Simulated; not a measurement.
# Mn2AlCu3: a trial structure relaxed, part 2 of 4

Where does this trial cell of Mn2AlCu3 go when cell and atoms are let free?

DFT PBE, scalar-relativistic, plane waves, PAW. Earlier steps stand in the parts before.

### Step 3. A loose first relaxation

input.yaml reads:

```yaml
crystal:
  lattice:
    - [4.44756655, 0.0, 0.0]
    - [-2.22378327, 3.85170561, 0.0]
    - [0.0, 0.0, 5.71526999]
  atoms:
    - { symbol: Mn, position: [0.0, 0.0, 0.67966649], spin: 4.0 }
    - { symbol: Mn, position: [0.0, 0.0, 0.32033351], spin: 4.0 }
    - { symbol: Al, position: [0.0, 0.0, 0.0] }
    - { symbol: Cu, position: [0.5, 0.0, 0.5] }
    - { symbol: Cu, position: [0.0, 0.5, 0.5] }
    - { symbol: Cu, position: [0.5, 0.5, 0.5] }
basis:
  ecutwfc: 420
kpoints:
  mp_grid: { grid: [6, 6, 4] }
hamiltonian:
  xc: pbe
scf:
  occupations: { method: gaussian, width: 0.1 }
  lower_state_search: "off"
output:
  forces: true
  stress: true
  eigenvalues: true
  populations: true
magnetization:
  spin_polarized: true
relax:
  adjacent_minimum: "off"
  f_tol: 0.04
  max_steps: 70
  cell: { stress_tol: 0.4 }
```

Command:

```sh
dft run input.yaml --threads 1 --pin off --max-ram 2560MiB --backend cpu --events-out ev --progress --plain --runs-dir out
```

Output:

```text
Warning: RAYON_NUM_THREADS=1 ignored (pool sized by the plan → 1); use --threads N
Engine: dft, x86_64-unknown-linux-gnu
Pseudopotentials: kind: paw
Pseudopotential: Mn, paw, valence charge 15, recommended cutoff 420 eV (normal), Mn.paw
Pseudopotential: Al, paw, valence charge 3, recommended cutoff 420 eV (normal), Al.paw
Pseudopotential: Cu, paw, valence charge 19, recommended cutoff 420 eV (normal), Cu.paw
Functional definition: PBE
  parameter kappa = 0.804
  parameter beta = 0.06672455060314922
  exchange = pbe_x(kappa = kappa, mu = beta*pi^2/3)
  correlation = pbe_c(beta = beta)
Crystal: 6 atoms, lattice volume = 97.907 Å³
Basis set: ecut = 420 eV, 1945 PW (Γ), exchange–correlation on 60×60×80 points (8 copies of the dense FFT grid, shifted against one another)
Bands: 59, of which v1, the nominal top of the filled ones, is band 45 counted from 1 (44 counted from 0)
Symmetry: 24 space group operations
Space group: P6/mmm (ITA 191), of the structure as read, at distance tolerance 4.6e-5 Å
Magnetic group: BNS 191.233 (UNI 1463), of the structure as read, at distance tolerance 4.6e-5 Å
k-points: 21 of 144
Non-local potential: Mn, projectors of the file, l = 0: 3, l = 1: 2, l = 2: 3, l = 3: 1
Non-local potential: Al, projectors of the file, l = 0: 2, l = 1: 2, l = 2: 1
Non-local potential: Cu, projectors of the file, l = 0: 3, l = 1: 2, l = 2: 3, l = 3: 1
PAW form: soft (Blöchl's): semilocal exchange-correlation on the pseudo side does not see the compensation charge
PAW one-centre angular grid: Mn, 590 points (default); XC on 64 Gauss nodes
PAW one-centre angular grid: Al, 110 points (default); XC on 64 Gauss nodes
PAW one-centre angular grid: Cu, 590 points (default); XC on 64 Gauss nodes
Initial density: superposition of atomic densities (chi_scale 0.1, normalization cell)
Starting moments: Σ|m| = 8 μB on 2 of 6 sites
Initial wavefunctions: pseudopotential atomic-orbital guess
Functional: x = pbe(κ = 0.804, μ = 0.2195149727645171), c = pbe(β = 0.06672455060314922)
SCF iter   1: F=—  HF=-28219.308155 eV  |F-HF|=—  |Δ(HF+E_count)|=         —  Δρ=4.44e-1 (↑2.69e-1 ↓4.44e-1)  dr2=4.51e2  dr2_m=2.01e1  M=1.948 μB ∫|m|=2.548 μB  β_m=0.30  ethr=3.10e-3  ⟨swp⟩=6.3  Hψ=9520  notcnv=0  defer=10
preconditioner: auto → Kerker (q_TF=auto, 2.690 Å⁻¹)  [metal: Δε(μ)=0.029 eV  Ē_g=7.399 eV  σ=0.100 eV  W_gap=0.16  n_scr=22 (ndim 8)  ℏωp=26.5 eV  f_vac=0.130  D(μ)=7.96/eV (n_scr^D=96)]
spin=Collinear: Kerker preconditioning applied to the charge; magnetization (m = ρ↑ − ρ↓) channel mixes plain (no charge-response kernel on spin).
SCF iter   2: F=—  HF=-28223.310577 eV  |F-HF|=—  |Δ(HF+E_count)|=    4.00e0  Δρ=2.58e-1 (↑2.58e-1 ↓1.56e-1)  dr2=1.04e2  dr2_m=6.70e0  M=5.374 μB ∫|m|=5.515 μB  β_m=0.30  ethr=3.10e-3  ⟨swp⟩=4.3  Hψ=7052  notcnv=0  defer=217
SCF iter   3: F=—  HF=-28201.144102 eV  |F-HF|=—  |Δ(HF+E_count)|=    2.22e1  Δρ=8.55e-2 (↑8.55e-2 ↓5.74e-2)  dr2=9.34e0  dr2_m=1.49e0  M=6.603 μB ∫|m|=6.839 μB  β_m=0.30  ethr=3.10e-3  ⟨swp⟩=3.9  Hψ=6655  notcnv=0  defer=233
SCF iter   4: F=—  HF=-28199.403338 eV  |F-HF|=—  |Δ(HF+E_count)|=    1.74e0  Δρ=4.64e-2 (↑4.64e-2 ↓4.01e-2)  dr2=1.31e0  dr2_m=1.45e0  M=6.327 μB ∫|m|=6.671 μB  β_m=0.30  ethr=3.10e-3  ⟨swp⟩=3.2  Hψ=4780  notcnv=0  defer=253
SCF iter   5: F=—  HF=-28199.473832 eV  |F-HF|=—  |Δ(HF+E_count)|=   7.05e-2  Δρ=4.06e-2 (↑2.14e-2 ↓4.06e-2)  dr2=1.20e0  dr2_m=7.58e-1  M=6.194 μB ∫|m|=6.575 μB  β_m=0.30  ethr=1.45e-3  ⟨swp⟩=2.6  Hψ=4382  notcnv=0  defer=250
SCF iter   6: F=—  HF=-28199.487000 eV  |F-HF|=—  |Δ(HF+E_count)|=   1.32e-2  Δρ=3.05e-2 (↑3.05e-2 ↓2.09e-2)  dr2=1.08e0  dr2_m=3.48e-1  M=6.361 μB ∫|m|=6.686 μB  β_m=0.30  ethr=1.33e-3  ⟨swp⟩=2.7  Hψ=3710  notcnv=0  defer=250
Mixer restart at iter 6: flushing history
spin-set hold released at iteration 6 (the charge has settled, or the pull on large starting moments outlasts its swing): the magnetisation degrees of freedom join the quasi-Newton model from the next iteration; the mixer history was flushed
SCF iter   7: F=—  HF=-28199.418410 eV  |F-HF|=—  |Δ(HF+E_count)|=   6.86e-2  Δρ=1.89e-2 (↑1.58e-2 ↓1.89e-2)  dr2=1.06e-1  dr2_m=2.57e-1  M=6.187 μB ∫|m|=6.551 μB  β_m=0.40  ethr=1.20e-3  ⟨swp⟩=2.1  Hψ=4096  notcnv=0  defer=250
SCF iter   8: F=—  HF=-28199.436446 eV  |F-HF|=—  |Δ(HF+E_count)|=   1.80e-2  Δρ=1.61e-2 (↑1.61e-2 ↓1.13e-2)  dr2=1.40e-1  dr2_m=1.53e-1  M=6.133 μB ∫|m|=6.492 μB  β_m=0.35  ethr=1.17e-4  ⟨swp⟩=2.0  Hψ=3563  notcnv=0  defer=250
SCF iter   9: F=—  HF=-28199.467289 eV  |F-HF|=—  |Δ(HF+E_count)|=   3.08e-2  Δρ=1.02e-2 (↑4.10e-3 ↓1.02e-2)  dr2=8.56e-2  dr2_m=3.98e-2  M=5.965 μB ∫|m|=6.351 μB  β_m=0.56  ethr=1.17e-4  ⟨swp⟩=2.1  Hψ=3300  notcnv=0  defer=250
SCF iter  10: F=—  HF=-28199.481778 eV  |F-HF|=—  |Δ(HF+E_count)|=   1.45e-2  Δρ=4.83e-3 (↑4.83e-3 ↓4.52e-3)  dr2=4.85e-2  dr2_m=4.38e-3  M=5.809 μB ∫|m|=6.194 μB  β_m=0.61  ethr=9.51e-5  ⟨swp⟩=2.1  Hψ=3454  notcnv=0  defer=250
SCF iter  11: F=—  HF=-28199.476147 eV  |F-HF|=—  |Δ(HF+E_count)|=   5.63e-3  Δρ=1.63e-3 (↑9.38e-4 ↓1.63e-3)  dr2=4.83e-3  dr2_m=1.87e-4  M=5.790 μB ∫|m|=6.157 μB  β_m=0.80  ethr=5.39e-5  ⟨swp⟩=2.0  Hψ=3450  notcnv=0  defer=250
SCF iter  12: F=—  HF=-28199.477573 eV  |F-HF|=—  |Δ(HF+E_count)|=   1.43e-3  Δρ=9.51e-4 (↑6.49e-4 ↓9.51e-4)  dr2=2.73e-3  dr2_m=4.45e-5  M=5.794 μB ∫|m|=6.160 μB  β_m=0.90  ethr=5.37e-6  ⟨swp⟩=2.2  Hψ=3410  notcnv=0  defer=248
SCF iter  13: F=—  HF=-28199.477916 eV  |F-HF|=—  |Δ(HF+E_count)|=   3.43e-4  Δρ=4.14e-4 (↑4.14e-4 ↓1.69e-4)  dr2=5.42e-4  dr2_m=2.19e-5  M=5.783 μB ∫|m|=6.148 μB  β_m=0.95  ethr=3.03e-6  ⟨swp⟩=2.0  Hψ=2947  notcnv=0  defer=248
SCF iter  14: F=—  HF=-28199.477976 eV  |F-HF|=—  |Δ(HF+E_count)|=   6.00e-5  Δρ=1.32e-4 (↑8.63e-5 ↓1.32e-4)  dr2=3.82e-5  dr2_m=5.82e-6  M=5.781 μB ∫|m|=6.145 μB  β_m=0.98  ethr=6.02e-7  ⟨swp⟩=2.0  Hψ=3082  notcnv=0  defer=248
SCF iter  15: F=—  HF=-28199.478526 eV  |F-HF|=—  |Δ(HF+E_count)|=   5.50e-4  Δρ=5.88e-5 (↑5.88e-5 ↓5.17e-5)  dr2=1.25e-5  dr2_m=1.87e-7  M=5.782 μB ∫|m|=6.147 μB  β_m=0.99  ethr=4.25e-8  ⟨swp⟩=2.0  Hψ=3235  notcnv=0  defer=248
SCF iter  16: F=—  HF=-28199.478526 eV  |F-HF|=—  |Δ(HF+E_count)|=   4.67e-7  Δρ=3.08e-5 (↑3.08e-5 ↓2.24e-5)  dr2=2.51e-6  dr2_m=3.83e-8  M=5.782 μB ∫|m|=6.147 μB  β_m=0.95  ethr=1.39e-8  ⟨swp⟩=2.0  Hψ=2673  notcnv=0  defer=248
SCF iter  17: F=—  HF=-28199.478526 eV  |F-HF|=—  |Δ(HF+E_count)|=   3.31e-7  Δρ=1.31e-5 (↑1.21e-5 ↓1.31e-5)  dr2=5.79e-7  dr2_m=1.55e-9  M=5.782 μB ∫|m|=6.147 μB  β_m=0.96  ethr=2.79e-9  ⟨swp⟩=2.0  Hψ=2818  notcnv=0  defer=248
SCF iter  18: F=—  HF=-28199.478526 eV  |F-HF|=—  |Δ(HF+E_count)|=   1.17e-8  Δρ=7.34e-6 (↑7.34e-6 ↓7.32e-6)  dr2=1.29e-7  dr2_m=2.76e-9  M=5.782 μB ∫|m|=6.147 μB  β_m=0.77  ethr=6.43e-10  ⟨swp⟩=2.0  Hψ=3214  notcnv=0  defer=248
SCF iter  19: F=-28199.478526 eV  HF=-28199.478526 eV  |F-HF|=7.40e-9  |Δ(HF+E_count)|=   2.32e-8  Δρ=2.02e-6 (↑2.02e-6 ↓1.25e-6)  dr2=1.12e-8  dr2_m=4.79e-10  M=5.782 μB ∫|m|=6.147 μB  ethr=1.11e-10  ⟨swp⟩=11.7  Hψ=10752  notcnv=0
SCF 1 converged in 19 iterations: F = -28199.478526 eV  dr2 = 1.12e-8
relax step   1: F+E_penalty+E_count = -28199.47852554 eV  Δ(F+E_penalty+E_count) = +0.000e0 eV  max|allowed force component| = 7.498e0 eV/Å  Δτ_max = 0.0000 Å  P = +40.048 GPa  Ω = 97.907 Å³  (19 SCF iters, dr2 threshold 1.00e-7 eV, accepted)
[... from here on, the SCF cycles and remarks between the steps are left out ...]
relax step   2: F+E_penalty+E_count = -28202.31477284 eV  Δ(F+E_penalty+E_count) = -2.836e0 eV  max|allowed force component| = 2.839e0 eV/Å  Δτ_max = 0.0639 Å  P = +25.657 GPa  Ω = 106.036 Å³  energy of the carried Pulay correction = -3.391e-3 eV  (11 SCF iters, dr2 threshold 6.00e-7 eV, accepted)
relax step   3: F+E_penalty+E_count = -28203.86761477 eV  Δ(F+E_penalty+E_count) = -1.553e0 eV  max|allowed force component| = 7.157e-1 eV/Å  Δτ_max = 0.0378 Å  P = +14.640 GPa  Ω = 115.263 Å³  energy of the carried Pulay correction = -6.928e-3 eV  (13 SCF iters, dr2 threshold 6.00e-7 eV, accepted)
relax step   4: F+E_penalty+E_count = -28204.63733871 eV  Δ(F+E_penalty+E_count) = -7.697e-1 eV  max|allowed force component| = 1.285e-1 eV/Å  Δτ_max = 0.0121 Å  P = +6.528 GPa  Ω = 124.098 Å³  energy of the carried Pulay correction = -1.004e-2 eV  (11 SCF iters, dr2 threshold 6.00e-7 eV, accepted)
relax step   5: F+E_penalty+E_count = -28204.91551448 eV  Δ(F+E_penalty+E_count) = -2.782e-1 eV  max|allowed force component| = 4.059e-1 eV/Å  Δτ_max = 0.0000 Å  P = +1.160 GPa  Ω = 131.749 Å³  energy of the carried Pulay correction = -1.255e-2 eV  (12 SCF iters, dr2 threshold 6.00e-7 eV, accepted)
relax step   6: F+E_penalty+E_count = -28204.88957538 eV  Δ(F+E_penalty+E_count) = +2.594e-2 eV  max|allowed force component| = 7.384e-1 eV/Å  Δτ_max = 0.0492 Å  P = -0.955 GPa  Ω = 134.215 Å³  energy of the carried Pulay correction = -1.332e-2 eV  (10 SCF iters, dr2 threshold 6.00e-7 eV, rejected (line search))
relax step   7: F+E_penalty+E_count = -28204.93824448 eV  Δ(F+E_penalty+E_count) = -2.273e-2 eV  max|allowed force component| = 4.799e-2 eV/Å  Δτ_max = 0.0183 Å  P = +0.014 GPa  Ω = 133.185 Å³  energy of the carried Pulay correction = -1.300e-2 eV  (13 SCF iters, accepted)
relax step   8: F+E_penalty+E_count = -28204.93836778 eV  Δ(F+E_penalty+E_count) = -1.233e-4 eV  max|allowed force component| = 4.144e-3 eV/Å  Δτ_max = 0.0017 Å  P = +0.002 GPa  Ω = 133.218 Å³  energy of the carried Pulay correction = -1.301e-2 eV  (8 SCF iters, dr2 threshold 1.44e-7 eV, accepted)
relax step   9: F+E_penalty+E_count = -28205.25915179 eV  Δ(F+E_penalty+E_count) = -3.208e-1 eV  max|allowed force component| = 6.308e-2 eV/Å  Δτ_max = 0.0000 Å  P = +3.782 GPa  Ω = 133.218 Å³  stress off target by 8.14e0 GPa  SCF on the basis re-selected at this cell (its energy is not comparable with the rows above)  (14 SCF iters)
relax step  10: F+E_penalty+E_count = -28205.43885622 eV  Δ(F+E_penalty+E_count) = -1.797e-1 eV  max|allowed force component| = 9.468e-3 eV/Å  Δτ_max = 0.0041 Å  P = +2.309 GPa  Ω = 138.162 Å³  energy of the carried Pulay correction = -1.681e-3 eV  (12 SCF iters, dr2 threshold 6.00e-7 eV, accepted)
relax step  11: F+E_penalty+E_count = -28205.54450157 eV  Δ(F+E_penalty+E_count) = -1.056e-1 eV  max|allowed force component| = 1.133e-1 eV/Å  Δτ_max = 0.0075 Å  P = +0.508 GPa  Ω = 144.307 Å³  energy of the carried Pulay correction = -4.958e-3 eV  (12 SCF iters, dr2 threshold 6.00e-7 eV, accepted)
relax step  12: F+E_penalty+E_count = -28205.55331799 eV  Δ(F+E_penalty+E_count) = -8.816e-3 eV  max|allowed force component| = 1.366e-2 eV/Å  Δτ_max = 0.0032 Å  P = +0.090 GPa  Ω = 146.221 Å³  energy of the carried Pulay correction = -6.240e-3 eV  (9 SCF iters, dr2 threshold 6.00e-7 eV, accepted)
relax step  13: F+E_penalty+E_count = -28205.56041885 eV  Δ(F+E_penalty+E_count) = -7.101e-3 eV  max|allowed force component| = 1.287e-2 eV/Å  Δτ_max = 0.0000 Å  P = +0.106 GPa  Ω = 146.221 Å³  stress off target by 4.67e-1 GPa  SCF on the basis re-selected at this cell (its energy is not comparable with the rows above)  (14 SCF iters)
relax step  14: F+E_penalty+E_count = -28205.56174417 eV  Δ(F+E_penalty+E_count) = -1.325e-3 eV  max|allowed force component| = 1.388e-2 eV/Å  Δτ_max = 0.0004 Å  P = +0.048 GPa  Ω = 146.767 Å³  energy of the carried Pulay correction = -1.178e-4 eV  (7 SCF iters, dr2 threshold 5.45e-7 eV, accepted)
relax step  15: F+E_penalty+E_count = -28205.56184226 eV  Δ(F+E_penalty+E_count) = -9.809e-5 eV  max|allowed force component| = 1.365e-2 eV/Å  Δτ_max = 0.0000 Å  P = +0.046 GPa  Ω = 146.767 Å³  stress off target by 7.12e-2 GPa  SCF on the basis re-selected at this cell (its energy is not comparable with the rows above)  (7 SCF iters)
basis re-selected at this cell: Δ(F+E_penalty+E_count) = -9.809e-5 eV, ΔP = -0.002 GPa vs the last step (what re-selecting the basis moved, of the pressure what is left beyond the Pulay correction that the steps carried, after the strain that the cell walked since its last selection, with what the two solves' SCF thresholds leave and, on support functions, any second-order correction that the steps lacked; it is no measure of the basis error at this ecutwfc). This SCF's stress stands 7.12e-2 GPa from its target on what of the cell is left free (relax.cell.stress_tol is 4.00e-1 GPa) and its largest allowed force component is 1.36e-2 eV/Å (relax.f_tol is 4.00e-2 eV/Å): within both. The SCF that opened basis_selection 3 on the relax_step rows held site moments apart from the step before it or from the last such SCF, and the relaxation stands in the state that it held: that need not be the state that the run set out in. Its row bears moments_apart
SCF converged after 7 iterations
Magnetization: 7.9483 μB (48.9741 up, 41.0259 down)
Absolute magnetization: 8.8429 μB (∫|ρ↑−ρ↓|, with the PAW one-centre terms)
Spin contamination: 0.5224 ħ² per cell (⟨S²⟩ above its minimum at these occupations)
Per-site moments (μB) at R_I (Å): [(3.617457243604995, 1.0227130275015843), (3.617457243604997, 1.0227130275015843), (-0.06402960819272932, 1.0470638139583253), (0.10380027874715451, 0.9767822671547768), (0.10380027874715489, 0.976782267154777), (0.10380027874715446, 0.9767822671547768)]
Free energy (F): -28205.561842 eV
Harris-Foulkes:  -28205.561842 eV  (|F-HF|=3.80e-8)
Internal energy: -28205.533626 eV  (E = F + TS)
E sigma→0 (E₀):  -28205.547734 eV
Entropy (-TS):   -0.028217 eV (-4.703 meV/atom)
Fermi energy:    6.127685 eV
--- Per-component energies (eV) ---
  E_band       = -2407.094052
  E_kinetic    = 1517.176067
  E_local      = -34005.973289  (includes V_loc(G=0)·N_el)
  E_nonlocal   = 1672.170324
  E_hartree    = 15511.676655
  E_xc         = -526.392182
  E_vxc        = -653.758359  (∫ρ·V_xc dr)
  E_paw        = -8059.313399  (= ΣΔE_a)
  E_vpaw       = -1960.061278  (= ΣTr[D̂ρ^β])
  E_aug_tail   = 0.000762  (compensation charges beyond the density's cutoff)
  E_ewald      = -4314.878564
  E_smearing   = -0.028217  (= −TS)
  E_closure    = 0.000000  (closes the sum)
  Σ components = -28205.561842   (vs F -28205.561842, Δ=0.00e0)
--- Forces (eV/Å), atoms counted from 1 ---
  atom   1  Mn     0.00000000    -0.00000000     0.01364589
  atom   2  Mn    -0.00000000     0.00000000    -0.01364589
  atom   3  Al    -0.00000000    -0.00000000     0.00000000
  atom   4  Cu     0.00000000     0.00000000     0.00000000
  atom   5  Cu     0.00000000    -0.00000000     0.00000000
  atom   6  Cu     0.00000000     0.00000000     0.00000000
  max |Σ_I F_I| component: 3.70e-28 eV/Å
--- Stress (GPa, compression-positive) ---
        0.033819       0.000000      -0.000000
        0.000000       0.033819      -0.000000
       -0.000000      -0.000000       0.071226
  P = ⅓ Tr σ = 0.0463 GPa (0.463 kbar)
--- Band table (eV; the first three rows and the last of 42) ---
  k-point 0 ↑: bands = ["-106.4709", "-106.4511", "-106.4511", "-74.9249", "-74.9004", "-63.9705", "-63.9414", "-63.9414", "-63.8623", "-63.8017", "-63.8017", "-63.7060", "-63.6878", "-63.6878", "-43.7472", "-43.7472", "-43.7272", "-43.7272", "-43.6066", "-43.4145", "-1.1461", "1.1626", "1.7667", "1.7874", "1.7874", "2.5300", "2.6154", "2.8529", "2.8529", "2.9673", "2.9673", "3.2555", "3.3306", "3.3306", "3.7948", "3.7948", "3.9187", "3.9187", "4.0354", "4.1182", "4.1911", "4.2573", "4.2573", "4.4573", "4.4573", "4.7992", "4.7992", "4.9185", "7.4914", "7.4914", "7.7843", "10.1348", "10.2799", "10.2799", "11.2619", "11.9429", "11.9429", "12.0647", "12.5670"]
[... 3 lines left out ...]
--- Relaxed structure (12 steps of the walk, 11 accepted, 3 SCFs on fresh bases) ---
  F+E_penalty+E_count = -28205.56184226 eV   max|allowed force component| = 1.365e-2 eV/Å   (the final SCF, on the basis selected at the relaxed cell)
  cell:  # Å, volume = 146.7672 Å³
    - [4.7359140225686165, -3.0739070717476806e-9, -3.469170262334624e-33]
    - [-2.367957008622226, 4.101421855220324, -6.260066826714636e-34]
    - [0.0, -4.1395699753613086e-33, 7.555977346468449]
  atoms:
    - { symbol: Mn, position: [-2.6933123549860785e-34, 1.5104771437115682e-35, 0.6640624498598807] }
    - { symbol: Mn, position: [-1.3443805367099716e-34, -1.8229896906413788e-35, 0.33593755014011917] }
    - { symbol: Al, position: [1.534254959000345e-35, 2.4219720053299033e-35, 1.0107597209549019e-19] }
    - { symbol: Cu, position: [0.49999999999999994, 5.046505971634786e-34, 0.49999999999999983] }
    - { symbol: Cu, position: [2.5232529829807253e-34, 0.49999999999999994, 0.49999999999999983] }
    - { symbol: Cu, position: [0.4999999999999999, 0.4999999999999999, 0.49999999999999983] }
--- Löwdin populations: 6 sites ---
  site symbol       q [e]    m [muB]
     0     Mn     14.5843     4.0254
     1     Mn     14.5843     4.0254
     2     Al      3.3854    -0.2865
     3     Cu     18.9094     0.0879
     4     Cu     18.9094     0.0879
     5     Cu     18.9094     0.0879
  spilling = 0.007976 (of n_electrons = 90.000000)
```

It took 3.2 min on 1 thread of Intel Xeon 6975P-C (Granite Rapids), shared host; peak memory 0.68 GiB.

The steps of the relaxation:

| step | energy from step 1 (eV/cell) | largest force component (eV/Å) | pressure (GPa) | volume (Å³) |
| --- | --- | --- | --- | --- |
| 1 | 0.0000 | 7.4976 | 40.05 | 97.91 |
| 2 | -2.8362 | 2.8393 | 25.66 | 106.04 |
| 3 | -4.3891 | 0.7157 | 14.64 | 115.26 |
| 4 | -5.1588 | 0.1285 | 6.53 | 124.10 |
| 5 | -5.4370 | 0.4059 | 1.16 | 131.75 |
| 6 | -5.4110 | 0.7384 | -0.95 | 134.21 |
| 7 | -5.4597 | 0.0480 | 0.01 | 133.18 |
| 8 | -5.4598 | 0.0041 | 0.00 | 133.22 |
| 9 | -5.7806 | 0.0631 | 3.78 | 133.22 |
| 10 | -5.9603 | 0.0095 | 2.31 | 138.16 |
| 11 | -6.0660 | 0.1133 | 0.51 | 144.31 |
| 12 | -6.0748 | 0.0137 | 0.09 | 146.22 |
| 13 | -6.0819 | 0.0129 | 0.11 | 146.22 |
| 14 | -6.0832 | 0.0139 | 0.05 | 146.77 |
| 15 | -6.0833 | 0.0136 | 0.05 | 146.77 |

Step 1 is the start. Steps 9, 13, 15 each repeat the geometry before them on a plane-wave basis chosen anew, so the energy can jump there without any move. Step 6 was tried and not accepted.

|  | before | after | change |
| --- | --- | --- | --- |
| a (Å) | 4.448 | 4.736 | +6.5 % |
| b (Å) | 4.448 | 4.736 | +6.5 % |
| c (Å) | 5.715 | 7.556 | +32.2 % |
| volume (Å³/atom) | 16.32 | 24.46 | +49.9 % |
| shortest distance (Å) | 1.831 | 2.368 | +29.3 % |
| space group (0.01 Å) | P6/mmm | P6/mmm | same |

The run keeps the 24 symmetry operations of the start, so it could not have lowered the symmetry.

By site:

| atom | moment in the atom's sphere (μB) | Löwdin electrons |
| --- | --- | --- |
| Mn1 | 3.62 | 14.58 |
| Mn2 | 3.62 | 14.58 |
| Al3 | -0.06 | 3.39 |
| Cu4 | 0.10 | 18.91 |
| Cu5 | 0.10 | 18.91 |
| Cu6 | 0.10 | 18.91 |

The Löwdin counts miss 0.72 of the 90 electrons, which the atomic orbitals do not span, so they are no charges.

[end of part 2 of 4]
